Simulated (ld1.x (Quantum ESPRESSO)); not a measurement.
**Pd: generating and testing an RRKJ potential**

Aim: build the potential from the settings below, then test how well it stands in for the atom: other configurations, scattering, ghost states and the plane-wave cutoff that it needs.

Method: ld1.x (Quantum ESPRESSO) 7.5, PBE, scalar-relativistic.

## (1) Settings

Typed settings, in words:

```json
{
 "element": "palladium (Pd, Z = 46)",
 "type": "norm-conserving RRKJ (Kleinman–Bylander form)",
 "frozen core": "[Kr]",
 "valence charge": "10",
 "reference configuration": "4d9 5s1 5p0",
 "partial waves": "5s (bound): rc 2.35 bohr; 5p (bound, empty): rc 4.20 bohr; 4d (bound): rc 1.50 bohr",
 "local potential": "the d channel",
 "core correction": "not asked for"
}
```

The outer shells as boxes (Hund's rule for the drawing; the calculation is spin-unpolarised):

```
[Kr] core
4d [↑↓][↑↓][↑↓][↑↓][↑ ]
5s [↑ ]
5p [  ][  ][  ]
```

The nodes and maxima of the atom's own shells, from an earlier all-electron run, set the scale for the radii.

All-electron outer shells of the reference configuration (PBE, scalar-relativistic, ld1.x):

```csv
shell,level (eV),outermost node (bohr),outermost maximum (bohr)
4s,-88.72,0.45,0.85
4p,-54.47,0.46,0.91
4d,-6.69,0.45,1.09
5s,-4.35,1.15,2.58
5p,-0.79,1.30,3.89
```

## (2) The generation run

File Pd.in:

```
 &input
   title='Pd', zed=46., rel=1, dft='PBE', iswitch=3,
   config='[Kr] 4d9 5s1 5p0',
   nld=3, rlderiv=4.55, eminld=-2.0, emaxld=5.0, deld=0.02
 /
 &inputp
   pseudotype=2, tm=.false., rho0=0.005, lloc=2,
   nlcc=.false.,
   file_pseudopw='Pd.UPF', file_wfcaegen='ae.wfc', file_wfcncgen='nc.wfc', file_beta='beta', file_chi='chi'
 /
3
5S  1  0   1.00   0.00  2.35  2.35  0.0
5P  2  1   0.00   0.00  4.20  4.20  0.0
4D  3  2   9.00   0.00  1.50  1.50  0.0
 &test
   configts(1)='4d9 5s1 5p0'
 /
```

Started as:

```bash
$ ld1.x < Pd.in > Pd.out
```

What the program wrote to Pd.out (without the banner and most projector matrices):

```text
     Program LD1 v.7.5
     --------------------------- All-electron run ----------------------------

     Pd
     scalar relativistic calculation

     atomic number is 46.00
     dft =PBE   lsd =0 sic =0 latt =0  beta=0.20 tr2=1.0E-14
     Exchange-correlation= PBE
                           (   1   4   3   4   0   0   0)
     mesh =1235 r(mesh) =  99.12271 a.u. xmin = -7.00 dx = 0.01250
     1 Ry =  13.60569312 eV, c = 137.03599908

     n l     nl                  e(Ry)          e(Ha)          e(eV)
     1 0     1S 1( 2.00)     -1776.4457      -888.2228    -24169.7750
     2 0     2S 1( 2.00)      -259.5848      -129.7924     -3531.8317
     2 1     2P 1( 6.00)      -232.7525      -116.3763     -3166.7593
     3 0     3S 1( 2.00)       -47.0098       -23.5049      -639.6006
     3 1     3P 1( 6.00)       -38.1904       -19.0952      -519.6063
     4 0     4S 1( 2.00)        -6.5205        -3.2603       -88.7165
     4 1     4P 1( 6.00)        -4.0033        -2.0017       -54.4680
     3 2     3D 1(10.00)       -24.1852       -12.0926      -329.0564
     4 2     4D 1( 9.00)        -0.4915        -0.2457        -6.6871
     5 0     5S 1( 1.00)        -0.3200        -0.1600        -4.3545
     5 1     5P 1( 0.00)        -0.0582        -0.0291        -0.7923

     final scf error:  9.9E-15 reached in  29 iterations

     Etot =  -10091.678206 Ry,   -5045.839103 Ha, -137304.276774 eV

     Ekin =   10467.731285 Ry,    5233.865643 Ha,  142420.739561 eV
     Encl =  -24375.668869 Ry,  -12187.834435 Ha, -331647.870304 eV
     Eh   =    4103.731275 Ry,    2051.865637 Ha,   55834.108385 eV
     Exc  =    -287.471897 Ry,    -143.735949 Ha,   -3911.254416 eV

     normalization and overlap integrals

     s(1S/1S) =  1.000000  <r> =   0.0319  <r2> =    0.0014  r(max) =   0.0207
     s(2S/2S) =  1.000000  <r> =   0.1383  <r2> =    0.0226  r(max) =   0.1175
     s(2P/2P) =  1.000000  <r> =   0.1206  <r2> =    0.0178  r(max) =   0.0938
     s(3S/3S) =  1.000000  <r> =   0.3793  <r2> =    0.1646  r(max) =   0.3401
     s(3P/3P) =  1.000000  <r> =   0.3787  <r2> =    0.1666  r(max) =   0.3358
     s(4S/4S) =  1.000000  <r> =   0.9448  <r2> =    1.0121  r(max) =   0.8469
     s(4P/4P) =  1.000000  <r> =   1.0397  <r2> =    1.2405  r(max) =   0.9129
     s(3D/3D) =  1.000000  <r> =   0.3576  <r2> =    0.1526  r(max) =   0.2819
     s(4D/4D) =  1.000000  <r> =   1.4987  <r2> =    2.8071  r(max) =   1.0875
     s(5S/5S) =  1.000000  <r> =   3.2327  <r2> =   12.1858  r(max) =   2.5763
     s(5P/5P) =  1.000000  <r> =   5.3274  <r2> =   34.5478  r(max) =   3.8917

     ------------------------ End of All-electron run ------------------------

     --------------------- Generating NC pseudopotential ---------------------

      Generating local pot.: lloc=2, matching radius rcloc =   1.5000

      Wfc   5S  rcut= 2.331  Estimated cut-off energy=        7.91 Ry
      Using 4 Bessel functions for this wfc, rho(0) = 0.005
      This function has    0 nodes for 0 < r <    2.331

      Wfc   5P  rcut= 4.248  Estimated cut-off energy=        9.66 Ry
      This function has    0 nodes for 0 < r <    4.248

     ------------------- End of pseudopotential generation -------------------

     [... the all-electron block is printed once more ...]


     Computing logarithmic derivative in   4.55000
     Computing logarithmic derivative in   4.55000
     Computing the partial wave expansion
     R is outside the sphere for l=    0 j= 0.00
     R is outside the sphere for l=    1 j= 0.00
       no projector for channel:   2

     ---------------------- Testing the pseudopotential ----------------------

     Pd
     scalar relativistic calculation

     atomic number is 46.00   valence charge is 10.00
     dft =PBE   lsd =0 sic =0 latt =0  beta=0.20 tr2=1.0E-14
     mesh =1235 r(mesh) =  99.12271 xmin = -7.00 dx = 0.01250

     n l     nl             e AE (Ry)        e PS (Ry)    De AE-PS (Ry)
     3 2     4D   1( 9.00)       -0.49149       -0.49150        0.00000
     1 0     5S   1( 1.00)       -0.32005       -0.32005        0.00000
     2 1     5P   1( 0.00)       -0.05823       -0.05823        0.00000

     eps = 1.9E-15  iter = 18

     Etot =  -10091.678206 Ry,   -5045.839103 Ha, -137304.276774 eV
     Etotps =   -57.805301 Ry,     -28.902651 Ha,    -786.481187 eV

     Ekin =      54.349573 Ry,      27.174787 Ha,     739.463616 eV
     Encl =    -158.867899 Ry,     -79.433949 Ha,   -2161.507876 eV
     Ehrt =      55.915962 Ry,      27.957981 Ha,     760.775422 eV
     Ecxc =      -9.617755 Ry,      -4.808877 Ha,    -130.856222 eV
     Epseu=       0.414817 Ry,       0.207409 Ha,       5.643873 eV

     ---------------------- End of pseudopotential test ----------------------
```

Run time: 1.5 s. Hardware: 1 thread of Neoverse-V1, shared host. (Generation and the later configuration tests together.)

All-electron and pseudo partial waves u(r) = r·R(r), from the program's wave files:

```csv
r (bohr),5s AE,5s PS,5p AE,5p PS
0.210,0.1085,0.0491,0.0693,0.0032
0.420,0.0290,0.0813,0.0205,0.0126
0.630,-0.2336,0.0959,-0.1173,0.0284
0.840,-0.2438,0.1112,-0.1500,0.0506
1.050,-0.0904,0.1511,-0.1006,0.0788
1.260,0.1035,0.2261,-0.0176,0.1124
1.470,0.2769,0.3262,0.0700,0.1506
1.680,0.4108,0.4278,0.1500,0.1919
1.890,0.5049,0.5102,0.2185,0.2346
2.100,0.5648,0.5658,0.2752,0.2768
2.310,0.5977,0.5977,0.3210,0.3164
2.520,0.6098,0.6098,0.3574,0.3518
2.730,0.6065,0.6065,0.3856,0.3816
2.940,0.5920,0.5920,0.4069,0.4052
3.150,0.5698,0.5698,0.4223,0.4224
3.360,0.5424,0.5424,0.4327,0.4336
3.570,0.5117,0.5117,0.4390,0.4399
3.780,0.4793,0.4793,0.4418,0.4423
3.990,0.4464,0.4464,0.4418,0.4419
4.200,0.4137,0.4137,0.4393,0.4393
4.410,0.3819,0.3819,0.4349,0.4349
4.620,0.3513,0.3513,0.4288,0.4288
4.830,0.3221,0.3221,0.4214,0.4214
5.040,0.2947,0.2947,0.4128,0.4128
5.250,0.2689,0.2689,0.4034,0.4034
5.460,0.2449,0.2449,0.3932,0.3932
```

## (3) Transferability test

File Pd.test.in:

```
 &input
   title='Pd', zed=46., rel=1, dft='PBE', iswitch=2,
   config='[Kr] 4d9 5s1 5p0'
 /
 &test
   file_pseudo='Pd.UPF', nconf=8,
   configts(1)='4d9 5s1 5p0',
   configts(2)='4d10 5s0 5p0',
   configts(3)='4d9 5s0 5p0',
   configts(4)='4d8 5s0 5p0',
   configts(5)='4d7 5s0 5p0',
   configts(6)='4d9.5 5s0 5p0',
   configts(7)='4d9 5s0 5p1',
   configts(8)='4d8 5s1 5p0'
 /
```

Started as:

```bash
$ ld1.x < Pd.test.in > Pd.test.out
```

Pd.test.out, the pseudopotential blocks, each with the warnings that came before it:

```text
     ---------------------- Testing the pseudopotential ----------------------

     Pd
     scalar relativistic calculation

     atomic number is 46.00   valence charge is 10.00
     dft =PBE   lsd =0 sic =0 latt =0  beta=0.20 tr2=1.0E-14
     mesh =1235 r(mesh) =  99.12271 xmin = -7.00 dx = 0.01250

     n l     nl             e AE (Ry)        e PS (Ry)    De AE-PS (Ry)
     3 2     4D   1( 9.00)       -0.49149       -0.49150        0.00000
     1 0     5S   1( 1.00)       -0.32005       -0.32005        0.00000
     2 1     5P   1( 0.00)       -0.05823       -0.05823        0.00000

     eps = 8.5E-15  iter = 20

     Etot =  -10091.678207 Ry,   -5045.839103 Ha, -137304.276774 eV
     Etotps =   -57.805301 Ry,     -28.902651 Ha,    -786.481193 eV

     Ekin =      54.349573 Ry,      27.174787 Ha,     739.463613 eV
     Encl =    -158.867899 Ry,     -79.433950 Ha,   -2161.507882 eV
     Ehrt =      55.915962 Ry,      27.957981 Ha,     760.775425 eV
     Ecxc =      -9.617755 Ry,      -4.808877 Ha,    -130.856223 eV
     Epseu=       0.414817 Ry,       0.207409 Ha,       5.643873 eV

     ---------------------- End of pseudopotential test ----------------------

     ---------------------- Testing the pseudopotential ----------------------

     Pd
     [...]
     n l     nl             e AE (Ry)        e PS (Ry)    De AE-PS (Ry)
     3 2     4D   1(10.00)       -0.29749       -0.29583       -0.00166
     1 0     5S   1( 0.00)       -0.24415       -0.24667        0.00252
     2 1     5P   1( 0.00)       -0.02302       -0.02403        0.00101

     eps = 1.7E-15  iter = 14

     Etot =  -10091.788518 Ry,   -5045.894259 Ha, -137305.777636 eV
     Etotps =   -57.913007 Ry,     -28.956504 Ha,    -787.946606 eV
     dEtot_ae =      -0.110311 Ry
     dEtot_ps =      -0.107706 Ry,   Delta E=      -0.002605 Ry

     [...]
     ---------------------- End of pseudopotential test ----------------------

     ---------------------- Testing the pseudopotential ----------------------

     Pd
     [...]
     n l     nl             e AE (Ry)        e PS (Ry)    De AE-PS (Ry)
     3 2     4D   1( 9.00)       -1.07411       -1.07018       -0.00392
     1 0     5S   1( 0.00)       -0.81158       -0.80990       -0.00168
     2 1     5P   1( 0.00)       -0.45944       -0.45894       -0.00051

     eps = 1.6E-15  iter = 14

     Etot =  -10091.118567 Ry,   -5045.559283 Ha, -137296.662487 eV
     Etotps =   -57.246138 Ry,     -28.623069 Ha,    -778.873388 eV
     dEtot_ae =       0.559640 Ry
     dEtot_ps =       0.559163 Ry,   Delta E=       0.000476 Ry

     [...]
     ---------------------- End of pseudopotential test ----------------------

     Warning: n=2, l=1 expected 0 nodes, found 1
     ---------------------- Testing the pseudopotential ----------------------

     Pd
     [...]
     n l     nl             e AE (Ry)        e PS (Ry)    De AE-PS (Ry)
     3 2     4D   1( 8.00)       -2.00839       -2.00784       -0.00055
     1 0     5S   1( 0.00)       -1.48819       -1.48024       -0.00794  !
     2 1     5P   1( 0.00)       -1.03472       -1.03472        0.00000

     eps = 2.7E-15  iter = 17

     Etot =  -10089.588436 Ry,   -5044.794218 Ha, -137275.843995 eV
     Etotps =   -55.718765 Ry,     -27.859383 Ha,    -758.092423 eV
     dEtot_ae =       2.089771 Ry
     dEtot_ps =       2.086536 Ry,   Delta E=       0.003235 Ry

     [...]
     ---------------------- End of pseudopotential test ----------------------

     ---------------------- Testing the pseudopotential ----------------------

     Pd
     [...]
     n l     nl             e AE (Ry)        e PS (Ry)    De AE-PS (Ry)
     3 2     4D   1( 7.00)       -3.06040       -3.07125        0.01085  !
     1 0     5S   1( 0.00)       -2.24747       -2.23379       -0.01368  !
     2 1     5P   1( 0.00)       -1.70442       -1.70442        0.00000

     eps = 1.9E-15  iter = 14

     Etot =  -10087.063043 Ry,   -5043.531521 Ha, -137241.484272 eV
     Etotps =   -53.188667 Ry,     -26.594334 Ha,    -723.668685 eV
     dEtot_ae =       4.615164 Ry
     dEtot_ps =       4.616634 Ry,   Delta E=      -0.001470 Ry

     [...]
     ---------------------- End of pseudopotential test ----------------------

     ---------------------- Testing the pseudopotential ----------------------

     Pd
     [...]
     n l     nl             e AE (Ry)        e PS (Ry)    De AE-PS (Ry)
     3 2     4D   1( 9.50)       -0.66208       -0.65886       -0.00322
     1 0     5S   1( 0.00)       -0.51149       -0.51233        0.00084
     2 1     5P   1( 0.00)       -0.21806       -0.21881        0.00075

     eps = 1.1E-15  iter = 14

     Etot =  -10091.550850 Ry,   -5045.775425 Ha, -137302.543995 eV
     Etotps =   -57.676595 Ry,     -28.838297 Ha,    -784.730051 eV
     dEtot_ae =       0.127357 Ry
     dEtot_ps =       0.128707 Ry,   Delta E=      -0.001350 Ry

     [...]
     ---------------------- End of pseudopotential test ----------------------

     ---------------------- Testing the pseudopotential ----------------------

     Pd
     [...]
     n l     nl             e AE (Ry)        e PS (Ry)    De AE-PS (Ry)
     3 2     4D   1( 9.00)       -0.62724       -0.62535       -0.00189
     1 0     5S   1( 0.00)       -0.41275       -0.41195       -0.00079
     2 1     5P   1( 1.00)       -0.12492       -0.12489       -0.00003

     eps = 7.0E-15  iter = 18

     Etot =  -10091.403492 Ry,   -5045.701746 Ha, -137300.539090 eV
     Etotps =   -57.530867 Ry,     -28.765434 Ha,    -782.747326 eV
     dEtot_ae =       0.274715 Ry
     dEtot_ps =       0.274434 Ry,   Delta E=       0.000281 Ry

     [...]
     ---------------------- End of pseudopotential test ----------------------

     ---------------------- Testing the pseudopotential ----------------------

     Pd
     [...]
     n l     nl             e AE (Ry)        e PS (Ry)    De AE-PS (Ry)
     3 2     4D   1( 8.00)       -1.32086       -1.32556        0.00470
     1 0     5S   1( 1.00)       -0.91525       -0.91182       -0.00343
     2 1     5P   1( 0.00)       -0.53025       -0.66241        0.13216  !

     eps = 6.6E-15  iter = 25

     Etot =  -10090.785992 Ry,   -5045.392996 Ha, -137292.137578 eV
     Etotps =   -56.911152 Ry,     -28.455576 Ha,    -774.315669 eV
     dEtot_ae =       0.892214 Ry
     dEtot_ps =       0.894150 Ry,   Delta E=      -0.001935 Ry

     [...]
     ---------------------- End of pseudopotential test ----------------------
```

Energies count from the reference configuration 4d9 5s1 5p0; the error is all-electron less pseudo. A star marks tests that logged a warning.

| valence configuration | charge | ΔE all-electron (eV) | error AE − PS (meV) |
| --- | --- | --- | --- |
| 4d10 5s0 5p0 | 0 | -1.501 | -35 |
| 4d9 5s0 5p0 | +1 | 7.614 | +6.5 |
| 4d8 5s0 5p0 * | +2 | 28.433 | +44 |
| 4d7 5s0 5p0 | +3 | 62.793 | -20 |
| 4d9.5 5s0 5p0 | +0.5 | 1.733 | -18 |
| 4d9 5s0 5p1 | 0 | 3.738 | +3.8 |
| 4d8 5s1 5p0 | +1 | 12.139 | -26 |

## (4) Logarithmic derivatives

Taken from the files of the generation run. The phase is arctan(r·u′/u) with u = r·R, unwrapped, with energies in Ry. A pole is an energy at which the radial function vanishes at the test radius. The pseudo phase is shifted by a multiple of π to meet the all-electron one at the reference energy. Levels narrower than the energy grid can be missing from the poles. The last column is the largest difference on the grid between −1 and +1 Ry.

| channel | radius (bohr) | reference (Ry) | poles AE | poles PS | window around the reference with phases within 0.05 rad (Ry) | largest difference near zero (rad) |
| --- | --- | --- | --- | --- | --- | --- |
| s | 4.55 | -0.32 | -0.13, 2.13 | -0.13, 2.02, 4.60 | below 0.7 | 0.104 |
| p | 4.55 | -0.06 | 0.39, 2.76 | 0.39, 2.59 | below 1.2 | 0.008 |
| d | 4.55 | -0.49 | -0.48, 1.32, 4.00 | -0.48, 1.32, 4.00 | the whole range | 0.000 |

Phases (rad) along the scan:

```csv
E (Ry),s AE,s PS,p AE,p PS
-2.00,1.404,1.404,1.410,1.410
-1.52,1.373,1.373,1.383,1.383
-1.04,1.311,1.311,1.337,1.337
-0.56,1.005,1.005,1.220,1.220
-0.08,-1.615,-1.616,-0.084,-0.084
0.40,-1.904,-1.909,-1.579,-1.580
0.88,-3.375,-3.479,-1.811,-1.818
1.36,-4.504,-4.524,-2.880,-3.104
1.84,-4.663,-4.678,-4.466,-4.505
2.32,-4.740,-4.763,-4.642,-4.664
2.80,-4.814,-4.875,-4.717,-4.744
3.28,-4.954,-5.632,-4.778,-4.832
3.76,-6.113,-7.654,-4.867,-5.118
4.24,-7.605,-7.802,-5.189,-7.463
4.72,-7.754,-7.870,-7.401,-7.742
```

## (5) Cutoff and ghost test in a Bessel basis

A separate test, outside the generator: the pseudo-atom's Hamiltonian at the reference potential is diagonalised in spherical Bessel functions j_l(qr) that vanish at 20 bohr, with q² up to the cutoff.

All-electron valence levels (Ry): 5s -0.3201, 5p -0.0582, 4d -0.4915. The lowest levels of each channel (Ry) by cutoff; the last column sums, over occupied levels, occupation times the distance from the level at 400 Ry. A positive value at high cutoff is not a bound level.

```csv
cutoff (Ry),s #1,s #2,p #1,p #2,d #1,f #1,Σ f·Δε (mRy)
8,-1.5401,-0.2655,-0.0581,0.0548,0.0544,0.1100,4967.4
12,-4.2463,-0.3010,-0.0582,0.0547,0.0430,0.1100,4829.2
21,-7.1380,-0.3177,-1.3624,-0.0582,-0.1688,0.1100,2907.0
30,-7.8087,-0.3199,-2.2047,-0.0582,-0.3423,0.1100,1342.8
45,-8.0045,-0.3201,-2.5406,-0.0582,-0.4694,0.1100,198.8
55,-8.0112,-0.3201,-2.5709,-0.0582,-0.4876,0.1100,35.3
70,-8.0115,-0.3201,-2.5781,-0.0582,-0.4913,0.1100,2.2
80,-8.0117,-0.3201,-2.5781,-0.0582,-0.4914,0.1100,0.9
100,-8.0126,-0.3201,-2.5785,-0.0582,-0.4914,0.1100,0.6
400,-8.0129,-0.3201,-2.5788,-0.0582,-0.4915,0.1100,0.0
```

The sum stays within 10 mRy from 70 Ry and within 1 mRy from 80 Ry. The sum leaves out empty levels, which can need more. Ghost test: ghost states, bound below the all-electron valence or empty levels of the same l: s at -109.0 eV, p at -35.1 eV.

## (6) Results

```
                                                quantity                                                  value
               cutoffs for 10 and 1 mRy, occupied levels                                        70 Ry and 80 Ry
                                            bound ghosts                        s at -109.02 eV, p at -35.09 eV
                            largest test error (AE − PS)  +44 meV, for 4d8 5s0 5p0 (this test logged a warning)
largest phase difference near zero energy, channels read                                              0.104 rad
```

What this shows: It has a bound ghost (s, p), a state that the atom doesn't have, and that rules the file out. By total energies transferability is fair: the largest error is 44 meV on 28.4 eV, for 4d8 5s0 5p0. It counts as of middling hardness, with 70 Ry needed at the looser tolerance. The slowest occupied level is 4d: taken alone it needs 70 Ry to come within 1 mRy, against 25 Ry for 5s. Of the channels read, s scatters worst near zero energy, by up to 0.10 rad.
